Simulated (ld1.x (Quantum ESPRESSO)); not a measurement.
**Au: generating and testing a TM potential**

Task: generate the file, and judge it by its errors in other configurations, its logarithmic derivatives, its ghosts and its cutoff.

The numbers are computed with ld1.x (Quantum ESPRESSO) 7.5 (PBEsol, scalar-relativistic, spin-unpolarised reference atom).

**1. Starting point**

The settings as typed:

| Item | Value |
| --- | --- |
| element | gold (Au, Z = 79) |
| type | norm-conserving Troullier–Martins (Kleinman–Bylander form) |
| frozen core | [Xe] 4f14 |
| valence charge | 11 |
| reference configuration | 5d10 6s1 6p0 |
| partial waves | 6s (bound): rc 2.35 bohr; 6p (bound, empty): rc 2.65 bohr; 5d (bound): rc 2.30 bohr |
| local potential | the d channel |
| core correction | Bessel-smoothed model core inside 2.15 bohr |

The outer shells as boxes (Hund's rule for the drawing; the calculation is spin-unpolarised):

```
[Xe] core
4f [↑↓][↑↓][↑↓][↑↓][↑↓][↑↓][↑↓]
5d [↑↓][↑↓][↑↓][↑↓][↑↓]
6s [↑ ]
6p [  ][  ][  ]
```

**2. The generation run**

Au.in reads:

```
 &input
   title='Au', zed=79., rel=1, dft='PBESOL', iswitch=3,
   config='[Xe] 4f14 5d10 6s1 6p0',
   nld=3, rlderiv=2.90, eminld=-3.0, emaxld=5.0, deld=0.02
 /
 &inputp
   pseudotype=2, tm=.true., lloc=2,
   nlcc=.true., new_core_ps=.true., rcore=2.15,
   file_pseudopw='Au.UPF', file_wfcaegen='ae.wfc', file_wfcncgen='nc.wfc', file_beta='beta', file_chi='chi'
 /
3
6S  1  0   1.00   0.00  2.35  2.35  0.0
6P  2  1   0.00   0.00  2.65  2.65  0.0
5D  3  2  10.00   0.00  2.30  2.30  0.0
 &test
   configts(1)='5d10 6s1 6p0'
 /
```

Run with:

```sh
$ ld1.x < Au.in > Au.out
```

Output in Au.out (without the banner and most projector matrices):

```text
     Program LD1 v.7.5
     --------------------------- All-electron run ----------------------------

     Au
     scalar relativistic calculation

     atomic number is 79.00
     dft =PBESOL   lsd =0 sic =0 latt =0  beta=0.20 tr2=1.0E-14
     Exchange-correlation= PBESOL
                           (   1   4  10   8   0   0   0)
     mesh =1279 r(mesh) = 100.03820 a.u. xmin = -7.00 dx = 0.01250
     1 Ry =  13.60569312 eV, c = 137.03599908

     n l     nl                  e(Ry)          e(Ha)          e(eV)
     1 0     1S 1( 2.00)     -5935.7576     -2967.8788    -80760.0967
     2 0     2S 1( 2.00)     -1047.3077      -523.6538    -14249.3469
     2 1     2P 1( 6.00)      -905.3791      -452.6896    -12318.3104
     3 0     3S 1( 2.00)      -247.1762      -123.5881     -3363.0041
     3 1     3P 1( 6.00)      -206.0203      -103.0101     -2803.0489
     4 0     4S 1( 2.00)       -53.6236       -26.8118      -729.5858
     4 1     4P 1( 6.00)       -40.1299       -20.0650      -545.9954
     3 2     3D 1(10.00)      -162.0761       -81.0381     -2205.1580
     5 0     5S 1( 2.00)        -7.9699        -3.9850      -108.4366
     5 1     5P 1( 6.00)        -4.3955        -2.1978       -59.8042
     4 2     4D 1(10.00)       -23.9421       -11.9710      -325.7487
     4 3     4F 1(14.00)        -5.9675        -2.9838       -81.1921
     5 2     5D 1(10.00)        -0.5072        -0.2536        -6.9013
     6 0     6S 1( 1.00)        -0.4263        -0.2131        -5.7999
     6 1     6P 1( 0.00)        -0.0516        -0.0258        -0.7020

     final scf error:  5.2E-15 reached in  36 iterations

     Etot =  -38013.230814 Ry,  -19006.615407 Ha, -517196.353070 eV

     Ekin =   42540.318734 Ry,   21270.159367 Ha,  578790.522046 eV
     Encl =  -94610.850843 Ry,  -47305.425422 Ha,-1287246.202682 eV
     Eh   =   14771.373626 Ry,    7385.686813 Ha,  200974.776560 eV
     Exc  =    -714.072330 Ry,    -357.036165 Ha,   -9715.448995 eV

     normalization and overlap integrals

     s(1S/1S) =  1.000000  <r> =   0.0169  <r2> =    0.0004  r(max) =   0.0104
     s(2S/2S) =  1.000000  <r> =   0.0711  <r2> =    0.0060  r(max) =   0.0604
     s(2P/2P) =  1.000000  <r> =   0.0643  <r2> =    0.0050  r(max) =   0.0501
     s(3S/3S) =  1.000000  <r> =   0.1839  <r2> =    0.0387  r(max) =   0.1704
     s(3P/3P) =  1.000000  <r> =   0.1852  <r2> =    0.0398  r(max) =   0.1683
     s(4S/4S) =  1.000000  <r> =   0.4071  <r2> =    0.1870  r(max) =   0.3841
     s(4P/4P) =  1.000000  <r> =   0.4337  <r2> =    0.2138  r(max) =   0.4038
     s(3D/3D) =  1.000000  <r> =   0.1677  <r2> =    0.0329  r(max) =   0.1378
     s(5S/5S) =  1.000000  <r> =   0.9266  <r2> =    0.9637  r(max) =   0.8441
     s(5P/5P) =  1.000000  <r> =   1.0729  <r2> =    1.3036  r(max) =   0.9565
     s(4D/4D) =  1.000000  <r> =   0.4585  <r2> =    0.2429  r(max) =   0.4088
     s(4F/4F) =  1.000000  <r> =   0.4987  <r2> =    0.3016  r(max) =   0.3746
     s(5D/5D) =  1.000000  <r> =   1.6192  <r2> =    3.1812  r(max) =   1.2129
     s(6S/6S) =  1.000000  <r> =   2.8452  <r2> =    9.3488  r(max) =   2.3234
     s(6P/6P) =  1.000000  <r> =   5.0741  <r2> =   31.6865  r(max) =   3.5539

     ------------------------ End of All-electron run ------------------------

     --------------------- Generating NC pseudopotential ---------------------

      Generating local pot.: lloc=2, matching radius rcloc =   2.3000

      Computing core charge for nlcc:

       r > 2.16 : true rho core
      Core charge pseudized with two Bessel functions
      Integrated core pseudo-charge :   3.41

      Wfc   6S  rcut= 2.353  Using Troullier-Martins method

      Wfc   6P  rcut= 2.666  Using Troullier-Martins method

     ------------------- End of pseudopotential generation -------------------

     [... the all-electron block is printed once more ...]


     Computing logarithmic derivative in   2.89163
     Computing logarithmic derivative in   2.89163
     Computing the partial wave expansion
     R is outside the sphere for l=    0 j= 0.00
     R is outside the sphere for l=    1 j= 0.00
       no projector for channel:   2

     ---------------------- Testing the pseudopotential ----------------------

     Au
     scalar relativistic calculation

     atomic number is 79.00   valence charge is 11.00
     dft =PBESOL   lsd =0 sic =0 latt =0  beta=0.20 tr2=1.0E-14
     mesh =1279 r(mesh) = 100.03820 xmin = -7.00 dx = 0.01250

     n l     nl             e AE (Ry)        e PS (Ry)    De AE-PS (Ry)
     3 2     5D   1(10.00)       -0.50724       -0.50724        0.00000
     1 0     6S   1( 1.00)       -0.42628       -0.42628        0.00000
     2 1     6P   1( 0.00)       -0.05160       -0.05160       -0.00000

     eps = 2.8E-15  iter = 12

     Etot =  -38013.230814 Ry,  -19006.615407 Ha, -517196.353070 eV
     Etotps =   -70.320278 Ry,     -35.160139 Ha,    -956.756125 eV

     Ekin =      48.259877 Ry,      24.129938 Ha,     656.609072 eV
     Encl =    -167.421061 Ry,     -83.710531 Ha,   -2277.879579 eV
     Ehrt =      63.847520 Ry,      31.923760 Ha,     868.689760 eV
     Ecxc =     -15.563171 Ry,      -7.781585 Ha,    -211.747723 eV
     (Ecc =      -3.182692 Ry,      -1.591346 Ha,     -43.302731 eV)
     Epseu=       0.556557 Ry,       0.278279 Ha,       7.572345 eV

     ---------------------- End of pseudopotential test ----------------------
```

It took 2.6 s on 1 thread of Neoverse-V1, shared host. (Generation and the later configuration tests together.)

All-electron and pseudo partial waves u(r) = r·R(r), from the program's wave files:

| r (bohr) | 5d AE | 5d PS | 6p AE | 6p PS |
| --- | --- | --- | --- | --- |
| 0.132 | 0.2400 | 0.0051 | -0.0703 | 0.0011 |
| 0.265 | -0.2895 | 0.0393 | 0.0679 | 0.0044 |
| 0.398 | -0.3775 | 0.1215 | 0.0840 | 0.0099 |
| 0.530 | -0.0835 | 0.2521 | -0.0232 | 0.0178 |
| 0.663 | 0.2748 | 0.4164 | -0.1215 | 0.0282 |
| 0.795 | 0.5554 | 0.5837 | -0.1654 | 0.0412 |
| 0.928 | 0.7360 | 0.7265 | -0.1594 | 0.0572 |
| 1.060 | 0.8288 | 0.8224 | -0.1201 | 0.0760 |
| 1.193 | 0.8594 | 0.8664 | -0.0626 | 0.0982 |
| 1.325 | 0.8491 | 0.8644 | 0.0013 | 0.1233 |
| 1.458 | 0.8139 | 0.8295 | 0.0659 | 0.1516 |
| 1.590 | 0.7656 | 0.7768 | 0.1264 | 0.1823 |
| 1.723 | 0.7107 | 0.7166 | 0.1820 | 0.2151 |
| 1.855 | 0.6544 | 0.6566 | 0.2310 | 0.2487 |
| 1.988 | 0.5987 | 0.5992 | 0.2742 | 0.2823 |
| 2.120 | 0.5459 | 0.5460 | 0.3112 | 0.3143 |
| 2.252 | 0.4964 | 0.4964 | 0.3428 | 0.3437 |
| 2.385 | 0.4502 | 0.4502 | 0.3697 | 0.3698 |
| 2.518 | 0.4077 | 0.4077 | 0.3920 | 0.3920 |
| 2.650 | 0.3691 | 0.3691 | 0.4103 | 0.4103 |
| 2.782 | 0.3339 | 0.3339 | 0.4250 | 0.4250 |
| 2.915 | 0.3017 | 0.3017 | 0.4366 | 0.4366 |
| 3.048 | 0.2726 | 0.2726 | 0.4454 | 0.4454 |
| 3.180 | 0.2463 | 0.2463 | 0.4517 | 0.4517 |
| 3.312 | 0.2225 | 0.2225 | 0.4559 | 0.4559 |
| 3.445 | 0.2009 | 0.2009 | 0.4582 | 0.4582 |

**3. Configuration tests**

Au.test.in reads:

```
 &input
   title='Au', zed=79., rel=1, dft='PBESOL', iswitch=2,
   config='[Xe] 4f14 5d10 6s1 6p0'
 /
 &test
   file_pseudo='Au.UPF', nconf=8,
   configts(1)='5d10 6s1 6p0',
   configts(2)='5d10 6s0 6p0',
   configts(3)='5d9 6s0 6p0',
   configts(4)='5d8 6s0 6p0',
   configts(5)='5d10 6s0 6p1',
   configts(6)='5d9 6s1 6p1',
   configts(7)='5d10 6s0.5 6p0',
   configts(8)='5d7 6s0 6p0'
 /
```

Run with:

```sh
$ ld1.x < Au.test.in > Au.test.out
```

Au.test.out, the pseudopotential blocks, each with the warnings that came before it:

```text
     ---------------------- Testing the pseudopotential ----------------------

     Au
     scalar relativistic calculation

     atomic number is 79.00   valence charge is 11.00
     dft =PBESOL   lsd =0 sic =0 latt =0  beta=0.20 tr2=1.0E-14
     mesh =1279 r(mesh) = 100.03820 xmin = -7.00 dx = 0.01250

     n l     nl             e AE (Ry)        e PS (Ry)    De AE-PS (Ry)
     3 2     5D   1(10.00)       -0.50724       -0.50724        0.00000
     1 0     6S   1( 1.00)       -0.42628       -0.42628        0.00000
     2 1     6P   1( 0.00)       -0.05160       -0.05160       -0.00000

     eps = 1.5E-15  iter = 12

     Etot =  -38013.230814 Ry,  -19006.615407 Ha, -517196.353070 eV
     Etotps =   -70.320278 Ry,     -35.160139 Ha,    -956.756128 eV

     Ekin =      48.259876 Ry,      24.129938 Ha,     656.609066 eV
     Encl =    -167.421061 Ry,     -83.710530 Ha,   -2277.879575 eV
     Ehrt =      63.847520 Ry,      31.923760 Ha,     868.689759 eV
     Ecxc =     -15.563171 Ry,      -7.781585 Ha,    -211.747723 eV
     (Ecc =      -3.182692 Ry,      -1.591346 Ha,     -43.302731 eV)
     Epseu=       0.556557 Ry,       0.278279 Ha,       7.572345 eV

     ---------------------- End of pseudopotential test ----------------------

     Warning: n=2, l=1 expected 0 nodes, found 1
     ---------------------- Testing the pseudopotential ----------------------

     Au
     [...]
     n l     nl             e AE (Ry)        e PS (Ry)    De AE-PS (Ry)
     3 2     5D   1(10.00)       -1.12868       -1.12822       -0.00046
     1 0     6S   1( 0.00)       -0.97196       -0.97379        0.00182
     2 1     6P   1( 0.00)       -0.48608       -0.62347        0.13740  !

     eps = 8.7E-16  iter = 10

     Etot =  -38012.537066 Ry,  -19006.268533 Ha, -517186.914144 eV
     Etotps =   -69.625476 Ry,     -34.812738 Ha,    -947.302854 eV
     dEtot_ae =       0.693748 Ry
     dEtot_ps =       0.694803 Ry,   Delta E=      -0.001055 Ry

     [...]
     ---------------------- End of pseudopotential test ----------------------

     ---------------------- Testing the pseudopotential ----------------------

     Au
     [...]
     n l     nl             e AE (Ry)        e PS (Ry)    De AE-PS (Ry)
     3 2     5D   1( 9.00)       -2.01124       -2.01633        0.00509  !
     1 0     6S   1( 0.00)       -1.67248       -1.67496        0.00248
     2 1     6P   1( 0.00)       -1.06545       -1.06545        0.00000

     eps = 3.0E-15  iter = 10

     Etot =  -38010.976112 Ry,  -19005.488056 Ha, -517165.676280 eV
     Etotps =   -68.062390 Ry,     -34.031195 Ha,    -926.035988 eV
     dEtot_ae =       2.254702 Ry
     dEtot_ps =       2.257889 Ry,   Delta E=      -0.003186 Ry

     [...]
     ---------------------- End of pseudopotential test ----------------------

     Warning: n=1, l=0 expected 0 nodes, found 1
     ---------------------- Testing the pseudopotential ----------------------

     Au
     [...]
     n l     nl             e AE (Ry)        e PS (Ry)    De AE-PS (Ry)
     3 2     5D   1( 8.00)       -2.98828       -3.00380        0.01551  !
     1 0     6S   1( 0.00)       -2.44354       -2.44354        0.00000
     2 1     6P   1( 0.00)       -1.72646       -1.72646        0.00000

     eps = 2.9E-15  iter =  9

     Etot =  -38008.483989 Ry,  -19004.241994 Ha, -517131.769223 eV
     Etotps =   -65.559793 Ry,     -32.779897 Ha,    -891.986427 eV
     dEtot_ae =       4.746825 Ry
     dEtot_ps =       4.760485 Ry,   Delta E=      -0.013660 Ry

     [...]
     ---------------------- End of pseudopotential test ----------------------

     BEWARE! Errors in PS-KS equations
     ---------------------- Testing the pseudopotential ----------------------

     Au
     [...]
     n l     nl             e AE (Ry)        e PS (Ry)    De AE-PS (Ry)
     3 2     5D   1(10.00)       -0.66373       -1.12822        0.46449  !
     1 0     6S   1( 0.00)       -0.54287       -0.54287        0.00000
     2 1     6P   1( 1.00)       -0.13269       -0.13600        0.00332

     eps = 8.0E-15  iter =131

     Etot =  -38012.838304 Ry,  -19006.419152 Ha, -517191.012703 eV
     Etotps =   -69.761482 Ry,     -34.880741 Ha,    -949.153321 eV
     dEtot_ae =       0.392510 Ry
     dEtot_ps =       0.558796 Ry,   Delta E=      -0.166286 Ry

     [...]
     ---------------------- End of pseudopotential test ----------------------

     BEWARE! Errors in PS-KS equations
     ---------------------- Testing the pseudopotential ----------------------

     Au
     [...]
     n l     nl             e AE (Ry)        e PS (Ry)    De AE-PS (Ry)
     3 2     5D   1( 9.00)       -0.80869       -1.30595        0.49726  !
     1 0     6S   1( 1.00)       -0.60217       -1.05760        0.45543  !
     2 1     6P   1( 1.00)       -0.15298       -0.15298        0.00000

     eps = 2.7E-15  iter = 20

     Etot =  -38012.675221 Ry,  -19006.337610 Ha, -517188.793837 eV
     Etotps =   -69.578019 Ry,     -34.789009 Ha,    -946.657170 eV
     dEtot_ae =       0.555593 Ry
     dEtot_ps =       0.742260 Ry,   Delta E=      -0.186666 Ry

     [...]
     ---------------------- End of pseudopotential test ----------------------

     ---------------------- Testing the pseudopotential ----------------------

     Au
     [...]
     n l     nl             e AE (Ry)        e PS (Ry)    De AE-PS (Ry)
     3 2     5D   1(10.00)       -0.80784       -0.80752       -0.00032
     1 0     6S   1( 0.50)       -0.69146       -0.69220        0.00073
     2 1     6P   1( 0.00)       -0.25666       -0.25666        0.00000

     eps = 6.6E-16  iter = 12

     Etot =  -38012.952200 Ry,  -19006.476100 Ha, -517192.562334 eV
     Etotps =   -70.041387 Ry,     -35.020694 Ha,    -952.961619 eV
     dEtot_ae =       0.278614 Ry
     dEtot_ps =       0.278891 Ry,   Delta E=      -0.000277 Ry

     [...]
     ---------------------- End of pseudopotential test ----------------------

     ---------------------- Testing the pseudopotential ----------------------

     Au
     [...]
     n l     nl             e AE (Ry)        e PS (Ry)    De AE-PS (Ry)
     3 2     5D   1( 7.00)       -4.04343       -4.07372        0.03029  !
     1 0     6S   1( 0.00)       -3.27381       -3.27381        0.00000
     2 1     6P   1( 0.00)       -2.45371       -2.45371        0.00000

     eps = 2.4E-16  iter =  9

     Etot =  -38004.975084 Ry,  -19002.487542 Ha, -517084.028135 eV
     Etotps =   -62.027340 Ry,     -31.013670 Ha,    -843.924950 eV
     dEtot_ae =       8.255730 Ry
     dEtot_ps =       8.292939 Ry,   Delta E=      -0.037208 Ry

     [...]
     ---------------------- End of pseudopotential test ----------------------
```

2 tests gave no usable energy difference (5d10 6s0 6p1; 5d9 6s1 6p1).

The tests as a table, with energies relative to 5d10 6s1 6p0. A star marks tests that logged a warning.

```tsv
valence configuration	charge	ΔE all-electron (eV)	error AE − PS (meV)
5d10 6s0 6p0 *	+1	9.439	-14
5d9 6s0 6p0	+2	30.677	-43
5d8 6s0 6p0 *	+3	64.584	-186
5d10 6s0.5 6p0	+0.5	3.791	-3.8
5d7 6s0 6p0	+4	112.325	-506
```

**4. Scattering by logarithmic derivatives**

Taken from the files of the generation run. The phase is arctan(r·u′/u) with u = r·R, unwrapped, with energies in Ry. A pole is an energy at which the radial function vanishes at the test radius. The pseudo phase is shifted by a multiple of π to meet the all-electron one at the reference energy. Levels narrower than the energy grid can be missing from the poles. The last column is the largest difference on the grid between −1 and +1 Ry.

| channel | radius (bohr) | reference (Ry) | poles AE | poles PS | window around the reference with phases within 0.05 rad (Ry) | largest difference near zero (rad) |
| --- | --- | --- | --- | --- | --- | --- |
| s | 2.89 | -0.43 | 0.82 | 0.81 | below 2.7 | 0.002 |
| p | 2.89 | -0.05 | 2.23 | -0.39, 2.30 | -0.3 to 4.6 | 3.128 |
| d | 2.89 | -0.51 | -0.31, 4.66 | -0.31, 4.76 | below 1.5 | 0.008 |

Phases (rad) along the scan:

| E (Ry) | p AE | p PS | d AE | d PS |
| --- | --- | --- | --- | --- |
| -3.00 | 1.360 | 4.496 | 1.372 | 1.372 |
| -2.52 | 1.337 | 4.473 | 1.353 | 1.353 |
| -2.04 | 1.306 | 4.441 | 1.325 | 1.326 |
| -1.56 | 1.260 | 4.394 | 1.280 | 1.281 |
| -1.08 | 1.185 | 4.316 | 1.171 | 1.171 |
| -0.60 | 1.035 | 4.154 | -0.385 | -0.383 |
| -0.12 | 0.621 | 0.622 | -1.688 | -1.687 |
| 0.36 | -0.529 | -0.509 | -1.832 | -1.829 |
| 0.84 | -1.196 | -1.179 | -1.968 | -1.960 |
| 1.32 | -1.411 | -1.398 | -2.227 | -2.202 |
| 1.80 | -1.512 | -1.502 | -2.979 | -2.885 |
| 2.28 | -1.577 | -1.569 | -4.013 | -3.946 |
| 2.76 | -1.627 | -1.621 | -4.389 | -4.362 |
| 3.24 | -1.675 | -1.670 | -4.539 | -4.523 |
| 3.72 | -1.728 | -1.728 | -4.620 | -4.609 |
| 4.20 | -1.802 | -1.814 | -4.673 | -4.664 |
| 4.68 | -1.931 | -1.988 | -4.714 | -4.706 |

**5. Plane-wave convergence, by spherical Bessel functions**

A separate test, outside the generator: the pseudo-atom's Hamiltonian at the reference potential is diagonalised in spherical Bessel functions j_l(qr) that vanish at 20 bohr, with q² up to the cutoff.

All-electron valence levels (Ry): 6s -0.4263, 6p -0.0516, 5d -0.5072. The lowest levels of each channel (Ry) by cutoff; the last column sums, over occupied levels, occupation times the distance from the level at 400 Ry. A positive value at high cutoff is not a bound level.

| cutoff (Ry) | s #1 | s #2 | p #1 | p #2 | d #1 | f #1 | Σ f·Δε (mRy) |
| --- | --- | --- | --- | --- | --- | --- | --- |
| 8 | -0.7053 | -0.4137 | -0.0512 | 0.0585 | 0.0538 | 0.1153 | 5623.4 |
| 12 | -2.4856 | -0.4204 | -0.0515 | 0.0585 | -0.0940 | 0.1153 | 4138.0 |
| 15 | -3.1429 | -0.4226 | -0.0515 | 0.0584 | -0.2063 | 0.1153 | 3013.2 |
| 21 | -3.9509 | -0.4258 | -0.1062 | -0.0515 | -0.4194 | 0.1152 | 879.4 |
| 25 | -4.0485 | -0.4261 | -0.2931 | -0.0515 | -0.4629 | 0.1152 | 443.6 |
| 35 | -4.0988 | -0.4262 | -0.3855 | -0.0515 | -0.5049 | 0.1152 | 23.3 |
| 40 | -4.0991 | -0.4263 | -0.3888 | -0.0515 | -0.5070 | 0.1152 | 2.9 |
| 50 | -4.1008 | -0.4263 | -0.3895 | -0.0515 | -0.5071 | 0.1152 | 1.0 |
| 55 | -4.1011 | -0.4263 | -0.3897 | -0.0515 | -0.5072 | 0.1152 | 0.9 |
| 70 | -4.1013 | -0.4263 | -0.3902 | -0.0515 | -0.5072 | 0.1152 | 0.3 |
| 400 | -4.1014 | -0.4263 | -0.3902 | -0.0515 | -0.5072 | 0.1152 | 0.0 |

The sum stays within 10 mRy from 40 Ry and within 1 mRy from 55 Ry. The sum leaves out empty levels, which can need more. Ghost test: ghost states, bound below the all-electron valence or empty levels of the same l: s at -55.8 eV, p at -5.3 eV.

**6. Results**

| quantity | value |
| --- | --- |
| cutoffs for 10 and 1 mRy, occupied levels | 40 Ry and 55 Ry |
| bound ghosts | s at -55.80 eV, p at -5.31 eV |
| largest test error (AE − PS) | -506 meV, for 5d7 6s0 6p0 (2 tests unsolved) |
| largest phase difference near zero energy, channels read | 3.128 rad |

It has a bound ghost (s, p), a state that the atom doesn't have, and that rules the file out. The worst unpolarised test, 5d7 6s0 6p0, is off by 506 meV on 112.3 eV; by total energies transferability rates as poor. That test lies far up in energy; among those under 40 eV, nearer to bonding, the largest error is 43 meV. Of the tests 2 gave no usable energy difference, which is a warning in itself. By its cutoff, 40 Ry for the looser tolerance, it is of middling hardness. The slowest occupied level is 5d: taken alone it needs 40 Ry to come within 1 mRy, against 21 Ry for 6s. Near zero energy the largest phase difference among the channels read is 3.13 rad, in the p channel. A step near π is an extra or missing state, not a misfit of shape. The pseudo curves have a pole with no partner nearby in the atom's: p at -0.39 Ry. All of this concerns the isolated atom, not yet a solid.
